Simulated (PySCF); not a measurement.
# C₅N₆Re (-3): ligand-field states

Wanted: ligand-field states for C₅N₆Re (-3).

Computed with PySCF 2.14.0 and routines of our own; the level stands in each step. Atoms count from 0.

## Step 1: The starting structure

12 atoms, charge -3, states of the metal's open shell are computed; geometry from: model start, shaken.

## Step 2: Relaxing the molecule at PBE0-D3(BJ)/def2-SVP

What the job is given:

```
{"job": {"xc": "PBE0", "basis": "def2-SVP", "d3": "d3bj", "grid": 1, "maxiter": 45, "solvent": "water", "kind": "geom"}, "charge": -3, "metal": "Re", "open_shell": "d2"}
Re     0.000020     0.004480    -0.004110
N     -0.013360    -0.006820     1.615130
C      0.000900     0.020100    -1.987380
N     -0.009310     0.007350    -3.139650
C      1.981580    -0.013960    -0.000440
N      3.155430    -0.020160    -0.006860
C     -2.008520    -0.019340    -0.027630
N     -3.148530    -0.019010     0.004070
C      0.002350     1.977200    -0.037750
N     -0.008080     3.144270     0.001700
C     -0.022950    -1.987170    -0.014680
N     -0.012130    -3.129090    -0.012110
```

The run is started by

```sh
OMP_NUM_THREADS=1 python lf_run.py task.json out
```

This one command runs all jobs of the session in turn.

Standard output:

```text
step   0  E = -596.70234425  max force = 0.151641
step   1  E = -596.77287707  max force = 0.104627
step   2  E = -596.79032567  max force = 0.030063
step   3  E = -596.79549454  max force = 0.013479
step   4  E = -596.79713298  max force = 0.008490
step   5  E = -596.79771043  max force = 0.003123
step   6  E = -596.79777053  max force = 0.001871
step   7  E = -596.79787893  max force = 0.000523
step   8  E = -596.79789885  max force = 0.000915
step   9  E = -596.79793303  max force = 0.000421
step  10  E = -596.79797850  max force = 0.000931
step  11  E = -596.79800117  max force = 0.001278
step  12  E = -596.79800656  max force = 0.001298
step  13  E = -596.79804567  max force = 0.000966
step  14  E = -596.79808823  max force = 0.000575
step  15  E = -596.79810929  max force = 0.000119
step  16  E = -596.79810992  max force = 0.000103
optimisation converged
```

It took 29 min on 1 thread of Intel Xeon at 2.50GHz, shared host; peak memory 1.4 GiB.

The steps of the relaxation:

```tsv
step	energy from step 0 (eV)	largest force component (eV/Å)
0	0.0000	7.7977
1	-1.9193	5.3801
2	-2.3941	1.5459
3	-2.5347	0.6931
4	-2.5793	0.4366
5	-2.5950	0.1606
6	-2.5967	0.0962
7	-2.5996	0.0269
8	-2.6002	0.0471
9	-2.6011	0.0216
10	-2.6023	0.0479
11	-2.6030	0.0657
12	-2.6031	0.0667
13	-2.6042	0.0497
14	-2.6053	0.0296
15	-2.6059	0.0061
16	-2.6059	0.0053
```

Distances of close pairs at the start and the end, largest changes first:

```tsv
bond	before (Å)	after (Å)	change (Å)
Re0–C2	1.983	2.447	+0.463
Re0–C8	1.973	2.113	+0.140
Re0–C4	1.982	2.113	+0.132
Re0–C10	1.992	2.113	+0.122
Re0–C6	2.009	2.113	+0.105
Re0–N1	1.619	1.678	+0.058
C6–N7	1.140	1.170	+0.029
C10–N11	1.142	1.170	+0.028
```

The end geometry:

```tsv
atom	x (Å)	y (Å)	z (Å)
Re0	-0.04017	-0.03895	0.34537
N1	-0.12771	-0.13092	2.01806
C2	0.08293	0.09078	-2.09484
N3	0.13725	0.14834	-3.26164
C4	2.05658	-0.16251	0.11322
N5	3.21670	-0.22826	-0.02109
C6	-2.10348	0.12666	-0.08068
N7	-3.24470	0.21972	-0.32010
C8	0.11753	2.05782	0.13496
N9	0.20583	3.21773	0.01235
C10	-0.15999	-2.10105	-0.10147
N11	-0.22336	-3.24153	-0.35386
```

```tsv
at the end point	value
point group (found at 0.08 Å tolerance)	C4v
rotational constants (GHz, main isotopes)	0.741, 0.740, 0.633
```

## Step 3: Ligand-field states: state-averaged CASSCF in water

What the job is given:

```
{"job": {"kind": "lf", "basis": {"metal": "x2c-TZVPall", "ligand": "x2c-SVPall"}, "nevpt": true, "solvent": "water"}, "charge": -3, "metal": "Re", "open_shell": "d2"}
Re     0.000000     0.000000     0.000000
N      0.000000     0.000000     1.677495
C     -0.000000    -0.000000    -2.446755
N     -0.000000    -0.000000    -3.616222
C      2.087355    -0.000000    -0.329903
N      3.241915    -0.000000    -0.517754
C     -2.087355    -0.000000    -0.329903
N     -3.241915    -0.000000    -0.517754
C      0.000000     2.087355    -0.329903
N      0.000000     3.241915    -0.517754
C     -0.000000    -2.087355    -0.329903
N     -0.000000    -3.241915    -0.517754
```

Method: state-averaged CASSCF of the metal d shell, SC-NEVPT2 on the averaged canonical orbitals, state-interaction spin-orbit coupling.

Standard output:

```text
basis functions 235, electrons 150, active (2e, 5o)
stage 1: DIIS on the effective Fock matrix, level shift 0.30
cycle   1  E = -17011.7599427634  dE = -1.701e+04  max|g| = 1.318e+01
cycle   2  E = -16888.1727840774  dE =  1.236e+02  max|g| = 2.346e+01
cycle   3  E = -15836.6695156853  dE =  1.052e+03  max|g| = 2.817e+01
cycle   4  E = -16899.8454340777  dE = -1.063e+03  max|g| = 1.813e+01
cycle   5  E = -16919.7758607339  dE = -1.993e+01  max|g| = 2.042e+01
cycle   6  E = -16938.7085554740  dE = -1.893e+01  max|g| = 1.900e+01
cycle   7  E = -16952.3142861406  dE = -1.361e+01  max|g| = 1.741e+01
cycle   8  E = -16963.5062202855  dE = -1.119e+01  max|g| = 1.705e+01
cycle   9  E = -16974.6015174542  dE = -1.110e+01  max|g| = 1.535e+01
cycle  10  E = -16981.5556937647  dE = -6.954e+00  max|g| = 1.521e+01
cycle  11  E = -16988.0555380671  dE = -6.500e+00  max|g| = 1.489e+01
...
cycle  73  E = -17206.4109111242  dE = -1.153e-04  max|g| = 2.425e-03
cycle  74  E = -17206.4109925995  dE = -8.148e-05  max|g| = 1.624e-03
cycle  75  E = -17206.4110433013  dE = -5.070e-05  max|g| = 9.632e-04
cycle  76  E = -17206.4110599771  dE = -1.668e-05  max|g| = 6.885e-04
cycle  77  E = -17206.4110666720  dE = -6.695e-06  max|g| = 3.623e-04
cycle  78  E = -17206.4110686698  dE = -1.998e-06  max|g| = 3.064e-04
cycle  79  E = -17206.4110691676  dE = -4.978e-07  max|g| = 9.829e-05
cycle  80  E = -17206.4110692696  dE = -1.020e-07  max|g| = 3.944e-05
cycle  81  E = -17206.4110692917  dE = -2.206e-08  max|g| = 1.960e-05
cycle  82  E = -17206.4110692970  dE = -5.297e-09  max|g| = 1.298e-05
cycle  83  E = -17206.4110692980  dE = -1.077e-09  max|g| = 5.302e-06
converged average energy = -17206.4110692980

 mult deg   label        CASSCF/cm-1   NEVPT2/cm-1
   1   1   1A1                 0.0           0.0
   3   2   3E              12439.2       38160.6
   1   2   1E              16907.9       41397.6
   3   1   3A2             43320.1       49179.1
   1   1   1A2             47082.1       51765.6
   3   1   3B2             40089.7       52628.8
   1   1   1B2             45082.1       56315.9
   3   1   3A2             52252.5       70259.4
   1   1   1B2             57622.1       75185.4
   1   1   1B1             58034.1       75221.2
   1   1   1A1             63480.4       79074.3
   3   2   3E              71721.1       90854.4
   1   2   1E              74610.7       91472.7
   3   2   3E              62660.3       91946.4
   1   2   1E              67040.9       94995.6
   1   1   1A1             98384.6      106805.4
   3   1   3B1             90769.5      107240.4
   1   1   1B1             97003.4      111245.7
   1   1   1A1            105843.6      111797.4

spin-orbit levels / cm-1
      0.00  x1  1A1 0.99
  37196.16  x1  3E 0.98
  37245.78  x1  3E 0.99
  37910.95  x2  3E 0.92 1E 0.06
  39054.72  x1  3E 0.97
  39141.99  x1  3E 0.99
  41564.91  x2  1E 0.91 3E 0.06
  49699.37  x2  3A2 0.97
  49741.61  x1  3A2 0.97
  52227.77  x1  1A2 0.99
  53033.34  x1  3B2 0.98
  53051.58  x2  3B2 0.98
  56647.42  x1  1B2 0.99
  70091.05  x1  3A2 0.95 1A1 0.03
  70448.90  x2  3A2 0.99
  75272.91  x1  1B2 0.98
  75300.91  x1  1B1 0.98
  79442.70  x1  1A1 0.93 3A2 0.04
  90374.13  x1  3E 0.99
  90424.33  x1  3E 0.94
  90645.54  x2  3E 0.66 1E 0.33
  91507.76  x1  3E 0.85 3E 0.13
  91566.14  x1  3E 0.87 3E 0.11
  92010.52  x2  3E 0.69 1E 0.14 3E 0.11
  92217.04  x1  3E 0.85 3E 0.12
  92236.26  x1  3E 0.87 3E 0.12
  92551.72  x2  1E 0.53 3E 0.22 3E 0.22
  93110.00  x1  3E 0.95
  93205.65  x1  3E 0.99
  95640.56  x2  1E 0.91 3E 0.07
```

Wall time 5.2 min (1 thread of Intel Xeon at 2.50GHz, shared host); peak memory 1.1 GiB.

Warnings kept with the result: an active orbital is not mainly the metal shell.

An active orbital is only 28 % metal, under the run's own bar for a metal shell, so levels, ζ, ground spin and magnetism of this run may not be those of the metal's shell and are not read here.

## Step 4: Ligand-field states: state-averaged CASSCF (avg hs) in water

The job, as its differences from that of step 3:

```diff
@@ -1,2 +1,2 @@
-{"job": {"kind": "lf", "basis": {"metal": "x2c-TZVPall", "ligand": "x2c-SVPall"}, "nevpt": true, "solvent": "water"}, "charge": -3, "metal": "Re", "open_shell": "d2"}
+{"job": {"kind": "lf", "basis": {"metal": "x2c-TZVPall", "ligand": "x2c-SVPall"}, "nevpt": true, "solvent": "water", "avg": "hs"}, "charge": -3, "metal": "Re", "open_shell": "d2"}
 Re     0.000000     0.000000     0.000000
```

With the program's defaults for keys left out, this is: state-averaged CASSCF of the metal d shell, SC-NEVPT2 on the averaged canonical orbitals, state-interaction spin-orbit coupling.

Standard output:

```text
basis functions 235, electrons 150, active (2e, 5o)
stage 1: DIIS on the effective Fock matrix, level shift 0.30
cycle   1  E = -17011.7715497431  dE = -1.701e+04  max|g| = 1.318e+01
cycle   2  E = -16888.2104986957  dE =  1.236e+02  max|g| = 2.344e+01
cycle   3  E = -15836.7575457180  dE =  1.051e+03  max|g| = 2.817e+01
cycle   4  E = -16900.0195447328  dE = -1.063e+03  max|g| = 1.822e+01
cycle   5  E = -16920.0577197420  dE = -2.004e+01  max|g| = 2.046e+01
cycle   6  E = -16939.0991032259  dE = -1.904e+01  max|g| = 1.895e+01
cycle   7  E = -16952.7794156632  dE = -1.368e+01  max|g| = 1.744e+01
cycle   8  E = -16964.8926659368  dE = -1.211e+01  max|g| = 1.680e+01
cycle   9  E = -16975.8552760247  dE = -1.096e+01  max|g| = 1.536e+01
cycle  10  E = -16981.4993163712  dE = -5.644e+00  max|g| = 1.523e+01
cycle  11  E = -16989.6294370883  dE = -8.130e+00  max|g| = 1.494e+01
...
cycle  79  E = -17206.4222861491  dE = -1.728e-05  max|g| = 1.513e-03
cycle  80  E = -17206.4222934713  dE = -7.322e-06  max|g| = 4.283e-04
cycle  81  E = -17206.4222950341  dE = -1.563e-06  max|g| = 2.524e-04
cycle  82  E = -17206.4222954637  dE = -4.296e-07  max|g| = 1.534e-04
cycle  83  E = -17206.4222956168  dE = -1.532e-07  max|g| = 8.998e-05
cycle  84  E = -17206.4222957007  dE = -8.393e-08  max|g| = 7.275e-05
cycle  85  E = -17206.4222957418  dE = -4.107e-08  max|g| = 3.853e-05
cycle  86  E = -17206.4222957615  dE = -1.973e-08  max|g| = 2.108e-05
cycle  87  E = -17206.4222957696  dE = -8.025e-09  max|g| = 2.077e-05
cycle  88  E = -17206.4222957739  dE = -4.293e-09  max|g| = 1.795e-05
cycle  89  E = -17206.4222957758  dE = -1.914e-09  max|g| = 5.210e-06
converged average energy = -17206.4222957758

 mult deg   label        CASSCF/cm-1   NEVPT2/cm-1
   1   1   1A1                 0.0           0.0
   3   2   3E              11688.9       38877.9
   1   2   1E              16227.5       42126.7
   3   1   3A2             43069.1       49263.8
   1   1   1A2             46932.6       51877.5
   3   1   3B2             39589.2       53090.3
   1   1   1B2             44753.2       56847.9
   3   1   3A2             51966.3       70226.7
   1   1   1B2             57430.2       75256.3
   1   1   1B1             57822.5       75295.2
   1   1   1A1             63376.8       79219.4
   3   2   3E              71116.0       91456.4
   1   2   1E              74015.5       92104.6
   3   2   3E              61935.6       92601.9
   1   2   1E              66335.6       95652.0
   1   1   1A1             98081.3      107176.0
   3   1   3B1             90337.1      107688.5
   1   1   1B1             96719.1      111771.2
   1   1   1A1            105614.8      112237.4

spin-orbit levels / cm-1
      0.00  x1  1A1 0.99
  37905.12  x1  3E 0.98
  37958.12  x1  3E 0.99
  38619.77  x1  3E 0.92 1E 0.06
  38619.79  x1  3E 0.92 1E 0.06
  39755.28  x1  3E 0.96
  39856.77  x1  3E 0.98
  42279.64  x1  1E 0.91 3E 0.06
  42279.66  x1  1E 0.91 3E 0.06
  49810.71  x2  3A2 0.97
  49855.99  x1  3A2 0.96
  52357.49  x1  1A2 0.98
  53505.51  x1  3B2 0.98
  53525.06  x2  3B2 0.98
  57185.99  x1  1B2 0.99
  70078.13  x1  3A2 0.95 1A1 0.03
  70432.28  x2  3A2 0.99
  75359.55  x1  1B2 0.98
  75392.40  x1  1B1 0.98
  79601.75  x1  1A1 0.94 3A2 0.04
  90983.71  x1  3E 0.99
  91017.64  x1  3E 0.94
  91265.65  x2  3E 0.67 1E 0.32
  92166.06  x1  3E 0.84 3E 0.14
  92221.94  x1  3E 0.85 3E 0.13
  92665.84  x1  3E 0.67 1E 0.15 3E 0.12
  92665.87  x1  3E 0.67 1E 0.15 3E 0.12
  92827.75  x1  3E 0.84 3E 0.13
  92851.04  x1  3E 0.85 3E 0.14
  93186.70  x1  1E 0.52 3E 0.24 3E 0.20
```

It took 4.6 min on 1 thread of Intel Xeon at 2.50GHz, shared host; peak memory 1.1 GiB.

Warnings kept with the result: an active orbital is not mainly the metal shell.

An active orbital is only 28 % metal, under the run's own bar for a metal shell, so levels, ζ, ground spin and magnetism of this run may not be those of the metal's shell and are not read here.

## Step 5: What came out

| quantity | value |
| --- | --- |
| point group | C4v |
| rotational constants (main isotopes) | 0.74, 0.74, 0.63 GHz |

**Reading.** The optimisation took 16 steps and gained 2.606 eV; among the close pairs (by a distance rule), Re0–C2 changed most, from 1.983 to 2.447 Å. Steps 3, 4 are set aside: its active space failed the test for the metal's shell.
